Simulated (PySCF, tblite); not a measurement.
# C₃H₁₀OSeSi: geometry, infrared bands and NMR shifts

Aim: predict the infrared bands and NMR shifts of C₃H₁₀OSeSi (`C[C@@H](O)C[SiH2][SeH]`).

Programs: tblite 0.8.0 and PySCF 2.14.0, with density-fitted response routines of our own. Each step states its level of theory. These are calculated values for one molecule in the gas phase, unless marked as measured. Atoms count from 0, in the outputs and in this text.

## Step 1: The molecule as given

16 atoms, charge 0, multiplicity 1; geometry from: force field or distance geometry start.

Bonds of the start (Å): C0–C1 1.53, C1–O2 1.38, C1–C3 1.49, C3–Si4 1.86, Si4–Se5 2.27, C0–H6 1.09, C0–H7 1.12, C0–H8 1.12, C1–H9 1.10, O2–H10 1.00, C3–H11 1.09, C3–H12 1.12, Si4–H13 1.48, Si4–H14 1.46, Se5–H15 1.55.

## Step 2: Optimising the geometry with GFN2-xTB

The job: settings as JSON, then the geometry in Å.

```
{"job": {"kind": "relax", "xc": "GFN2-xTB", "basis": "xTB"}, "charge": 0, "multiplicity": 1}
C     -1.033900    -1.325200     0.265000
C     -0.698600    -0.357700    -0.874400
O     -1.872600    -0.173000    -1.569600
C     -0.248900     0.977600    -0.376700
Si     1.253500     0.932700     0.713400
Se     2.914500    -0.383200    -0.103000
H     -0.167000    -1.862700     0.653800
H     -1.749300    -2.061500    -0.191200
H     -1.645000    -0.841800     1.066000
H      0.009700    -0.827600    -1.580400
H     -2.475900     0.366000    -0.986400
H     -0.048800     1.621700    -1.238900
H     -1.068800     1.455400     0.220100
H      1.791200     2.306600     0.739100
H      0.983100     0.560200     2.101100
H      4.049400    -0.378500     0.952900
```

Command:

```bash
> OMP_NUM_THREADS=1 python probes_run.py task.json out
```

The driver reads the jobs from task.json and runs them one after another.

Log:

```text
step      E/eV     max force
  0    -557.69164    2.187
  1    -557.86558    1.098
  2    -557.95673    0.596
  3    -557.99552    0.505
  4    -558.02317    0.582
  5    -558.04589    0.499
  6    -558.06361    0.291
  7    -558.07878    0.271
  8    -558.09158    0.323
  9    -558.10231    0.327
 10    -558.11079    0.215
 11    -558.11606    0.163
 12    -558.11912    0.134
 13    -558.12167    0.172
 14    -558.12422    0.150
 15    -558.12694    0.156
 16    -558.12978    0.153
 17    -558.13244    0.138
 18    -558.13456    0.124
 19    -558.13601    0.093
 20    -558.13709    0.085
 21    -558.13833    0.115
 22    -558.14010    0.141
 23    -558.14219    0.125
 24    -558.14401    0.114
 25    -558.14535    0.088
 26    -558.14660    0.105
 27    -558.14825    0.122
 28    -558.15025    0.123
 29    -558.15199    0.118
 30    -558.15320    0.081
 31    -558.15418    0.072
 32    -558.15518    0.082
 33    -558.15616    0.088
 34    -558.15697    0.077
 35    -558.15759    0.057
 36    -558.15814    0.057
 37    -558.15864    0.056
 38    -558.15899    0.047
 39    -558.15924    0.042
 40    -558.15948    0.044
 41    -558.15973    0.057
 42    -558.15998    0.061
 43    -558.16025    0.050
 44    -558.16054    0.047
 45    -558.16086    0.054
 46    -558.16117    0.048
 47    -558.16143    0.043
 48    -558.16167    0.042
 49    -558.16192    0.041
 50    -558.16218    0.043
 51    -558.16242    0.033
 52    -558.16265    0.041
 53    -558.16290    0.055
 54    -558.16318    0.061
 55    -558.16343    0.053
 56    -558.16366    0.041
 57    -558.16389    0.036
 58    -558.16415    0.039
 59    -558.16440    0.034
 60    -558.16460    0.031
 61    -558.16475    0.029
 62    -558.16491    0.039
 63    -558.16509    0.046
 64    -558.16529    0.038
 65    -558.16547    0.036
 66    -558.16563    0.029
 67    -558.16577    0.031
 68    -558.16594    0.035
 69    -558.16610    0.032
 70    -558.16624    0.027
 71    -558.16633    0.024
 72    -558.16640    0.022
 73    -558.16647    0.020
 74    -558.16655    0.022
 75    -558.16660    0.013
 76    -558.16662    0.009
```

Relaxation path: (not every step is listed)

```
step  energy from step 0 (eV)  largest force (eV/Å)
   0                   0.0000                2.1869
   1                  -0.1739                1.0977
   2                  -0.2651                0.5957
   3                  -0.3039                0.5052
   4                  -0.3315                0.5822
   5                  -0.3542                0.4992
   6                  -0.3720                0.2909
   7                  -0.3871                0.2709
   8                  -0.3999                0.3229
  14                  -0.4326                0.1501
  20                  -0.4454                0.0852
  26                  -0.4550                0.1048
  32                  -0.4635                0.0819
  38                  -0.4674                0.0473
  44                  -0.4689                0.0470
  50                  -0.4705                0.0428
  56                  -0.4720                0.0406
  62                  -0.4733                0.0386
  68                  -0.4743                0.0348
  71                  -0.4747                0.0240
  72                  -0.4748                0.0218
  73                  -0.4748                0.0202
  74                  -0.4749                0.0219
  75                  -0.4750                0.0132
  76                  -0.4750                0.0088
```

Distances of close pairs at the start and the end, largest changes first:

```
   bond  before (Å)  after (Å)  change (Å)
Se5–H15       1.550      1.432      -0.118
 C3–Si4       1.857      1.897      +0.041
  C1–C3       1.494      1.532      +0.038
  C0–H7       1.123      1.088      -0.036
  C1–O2       1.377      1.411      +0.034
 O2–H10       0.997      0.965      -0.033
 C3–H12       1.121      1.093      -0.028
  C0–H8       1.117      1.090      -0.028
```

The end geometry stands in the next job.

## Step 3: Infrared spectrum with GFN2-xTB

The job: settings as JSON, then the geometry in Å.

```
{"job": {"kind": "ir", "xc": "GFN2-xTB", "basis": "xTB"}, "charge": 0, "multiplicity": 1}
C     -1.094978    -1.301235     0.286768
C     -0.709368    -0.331824    -0.827096
O     -1.762828    -0.164764    -1.750167
C     -0.253509     1.020385    -0.268981
Si     1.323250     0.952918     0.784222
Se     2.716953    -0.587919    -0.179619
H     -0.222885    -1.562132     0.881050
H     -1.505722    -2.210900    -0.145138
H     -1.843985    -0.853117     0.938845
H      0.102244    -0.769281    -1.425074
H     -2.535017     0.168683    -1.278051
H     -0.090759     1.690925    -1.115209
H     -1.062085     1.454227     0.324008
H      2.010475     2.244243     0.790676
H      1.060019     0.516977     2.157990
H      3.860598    -0.258242     0.616815
```

Log:

```text
mode    cm-1     km/mol
  1      50.6      0.79
  2      74.8      0.55
  3     113.3      1.52
  4     148.4     15.48
  5     211.8      5.12
  6     226.2      1.59
  7     312.5     78.05
  8     361.4     45.45
  9     369.5     27.31
 10     399.5     55.88
 11     463.4     28.13
 12     472.0     17.46
 13     556.7      1.95
 14     583.1     15.00
 15     661.4    368.37
 16     768.6    104.90
 17     785.3    203.16
 18     794.6    194.49
 19     895.1      0.68
 20     963.8     14.35
 21    1007.4     28.74
 22    1084.1    116.70
 23    1117.7     65.94
 24    1149.6     16.04
 25    1220.7     43.60
 26    1271.3      0.87
 27    1310.1     15.97
 28    1355.2     80.96
 29    1403.2     14.27
 30    1468.7      0.47
 31    1480.7      0.80
 32    1493.5      2.90
 33    2111.9    341.70
 34    2238.1    291.42
 35    2260.2    218.73
 36    2898.1     47.39
 37    2957.5     47.65
 38    2977.8     14.17
 39    3011.9     38.66
 40    3035.0     37.10
 41    3043.1     14.26
 42    3529.8      5.84
```

The strongest bands and the atoms that carry them (share of the mass-weighted mode):

```
cm⁻¹  km/mol                                  atoms
 661   368.4                     H14 49 %, H13 38 %
 769   104.9  C3 30 %, H14 23 %, H11 18 %, H13 11 %
 785   203.2            H13 36 %, H14 28 %, C3 10 %
 795   194.5            C3 34 %, H12 26 %, Si4 16 %
1084   116.7    C1 26 %, O2 22 %, H9 12 %, H11 11 %
2112   341.7                               H15 99 %
2238   291.4                               H14 91 %
2260   218.7                               H13 92 %
```

## Step 4: Shielding tensors: PBE0/pcSseg-1

Same as in step 3 but for these lines:

```diff
@@ -1,2 +1,2 @@
-{"job": {"kind": "ir", "xc": "GFN2-xTB", "basis": "xTB"}, "charge": 0, "multiplicity": 1}
+{"job": {"kind": "nmr", "xc": "PBE0", "basis": "pcSseg-1"}, "charge": 0, "multiplicity": 1}
 C     -1.094978    -1.301235     0.286768
```

Method: GIAO PBE0/pcSseg-1 NMR shielding, non-relativistic, gas phase.

Log:

```text
coarse grid: 59184 points
cycle   1  E = -2885.6110542331  dE = -5.250e-01  |g| = 9.220e-01  |ddm| = 3.541e+00
cycle   2  E = -2885.5538518109  dE =  5.720e-02  |g| = 9.465e-01  |ddm| = 1.278e+00
cycle   3  E = -2885.7027255085  dE = -1.489e-01  |g| = 2.114e-01  |ddm| = 9.131e-01
cycle   4  E = -2885.7095639782  dE = -6.838e-03  |g| = 4.675e-02  |ddm| = 1.487e-01
cycle   5  E = -2885.7099382070  dE = -3.742e-04  |g| = 1.283e-02  |ddm| = 4.403e-02
cycle   6  E = -2885.7099785334  dE = -4.033e-05  |g| = 2.401e-03  |ddm| = 1.317e-02
cycle   7  E = -2885.7099796762  dE = -1.143e-06  |g| = 7.836e-04  |ddm| = 2.819e-03
final grid: 123552 points
cycle   8  E = -2885.7099149012  dE = -1.025e-07  |g| = 8.721e-04  |ddm| = 2.818e-03
cycle   9  E = -2885.7099148125  dE =  8.864e-08  |g| = 1.055e-03  |ddm| = 1.598e-03
cycle  10  E = -2885.7099150881  dE = -2.756e-07  |g| = 5.015e-05  |ddm| = 9.112e-04
cycle  11  E = -2885.7099150888  dE = -6.612e-10  |g| = 1.263e-05  |ddm| = 6.206e-05
converged SCF energy = -2885.7099150888

GIAO shielding tensors (ppm)
atom      isotropic    diamagn.    paramagn.     s11        s22        s33       span
  0 C      159.333     249.705     -90.371    143.898    148.620    185.482     41.584
  1 C      117.285     244.016    -126.730     88.370    107.108    156.378     68.008
  2 O      242.362     388.433    -146.072    227.502    239.427    260.156     32.654
  3 C      161.546     254.055     -92.509    144.899    154.249    185.490     40.591
  4 Si     383.080     878.833    -495.754    354.265    378.159    416.815     62.550
  5 Se    2310.076    3001.458    -691.382   2074.437   2108.167   2747.624    673.187
  6 H       30.029      31.135      -1.107     24.542     31.201     34.342      9.800
  7 H       30.056      29.637       0.419     26.683     26.845     36.640      9.957
  8 H       31.003      31.521      -0.518     28.064     29.161     35.784      7.720
  9 H       27.864      31.584      -3.720     22.442     27.697     33.452     11.009
 10 H       31.586      32.503      -0.917     24.283     29.212     41.262     16.979
 11 H       29.956      31.136      -1.180     25.589     28.442     35.836     10.247
 12 H       31.005      32.470      -1.464     27.678     29.451     35.886      8.209
 13 H       26.692      28.312      -1.621     22.097     24.825     33.153     11.056
 14 H       26.738      29.078      -2.340     22.702     24.829     32.685      9.984
 15 H       31.961      29.615       2.345     21.463     25.339     49.080     27.617
```

It took 46 s on 1 thread of Intel Xeon at 2.70GHz, shared host; peak memory 0.79 GiB.

Shifts follow as δ = σ(reference) − σ, with reference shieldings (ppm) from runs at the same level and on the same kind of geometry: ¹H TMS 31.72, ¹³C TMS 186.9, ²⁹Si TMS 349.2, ¹⁷O H2O 336.1, ⁷⁷Se Me2Se 1758. The references are single molecules in the gas phase, so shifts against H2O, NH3, PH3, H3PO4 or CFCl3 are not on the usual liquid scales and can be off by tens of ppm. Atoms listed in one row are averaged.

```csv
atoms,environment,σ (ppm),δ (ppm)
C1,sp3 CH bonded to O,117.3,69.6
C0,methyl carbon,159.3,27.6
C3,sp3 CH2 bonded to Si,161.5,25.4
H13,"hydrogen on a silicon bonded to C, Se",26.69,5.03
H14,"hydrogen on a silicon bonded to C, Se",26.74,4.98
H9,hydrogen on an sp3 CH bonded to O,27.86,3.85
H11,hydrogen on an sp3 CH2 bonded to Si,29.96,1.76
"H6, H7, H8",hydrogen on a methyl carbon,30.36,1.35
H12,hydrogen on an sp3 CH2 bonded to Si,31.01,0.71
H10,hydrogen on an alcohol oxygen,31.59,0.13
H15,hydrogen on a selenium bonded to Si,31.96,-0.24
O2,alcohol oxygen,242.4,93.7
Si4,"silicon bonded to C, Se, 2 H",383.1,-33.9
Se5,"selenium bonded to Si, H",2310,-552
```

Charges from the same density, by scheme (e):

```csv
atoms,Mulliken,IAO,Hirshfeld,ESP fit
C0,-0.26,-0.44,-0.13,-0.37
C1,0.00,0.11,0.05,0.27
O2,-0.44,-0.55,-0.23,-0.67
C3,-0.51,-0.55,-0.17,-0.28
Si4,0.61,0.64,0.30,0.12
Se5,-0.44,-0.25,-0.09,-0.36
```

Mayer bond orders: C0–C1 1.03, C1–O2 0.93, C1–C3 1.00, C3–Si4 0.92, Si4–Se5 0.96.

## Step 5: Summary of results

| quantity | value |
| --- | --- |
| strongest single infrared mode (GFN2-xTB) | 661 cm⁻¹, 368 km/mol |
| zero-point energy (GFN2-xTB) | 75.2 kcal/mol |
| ¹³C shifts against TMS (PBE0/pcSseg-1) | 69.6, 27.6, 25.4 ppm |
| ¹H shifts against TMS (PBE0/pcSseg-1, means over atoms taken as alike) | 5.03, 4.98, 3.85, 1.76, 1.35, 0.71, 0.13, -0.24 ppm |
| ¹⁷O shifts against H2O (PBE0/pcSseg-1) | 93.7 ppm |
| ²⁹Si shifts against TMS (PBE0/pcSseg-1) | -33.9 ppm |
| ⁷⁷Se shifts against Me2Se (PBE0/pcSseg-1) | -552 ppm |

The optimisation took 76 steps and gained 0.475 eV; among the close pairs (by a distance rule), Se5–H15 changed most, from 1.550 to 1.432 Å. No mode is imaginary among the 42: a minimum at this level. The strongest single mode, at 661 cm⁻¹, moves mainly H14 and H13. GFN2-xTB is a fitted tight-binding method: band positions and strengths are rough. Its intensities can rank the bands wrongly. At PBE0/pcSseg-1: The largest span, 673 ppm, is at Se5, where the paramagnetic term is -691 ppm. Spin-orbit coupling is left out, which matters for shieldings and couplings at and beside the heavy atoms.
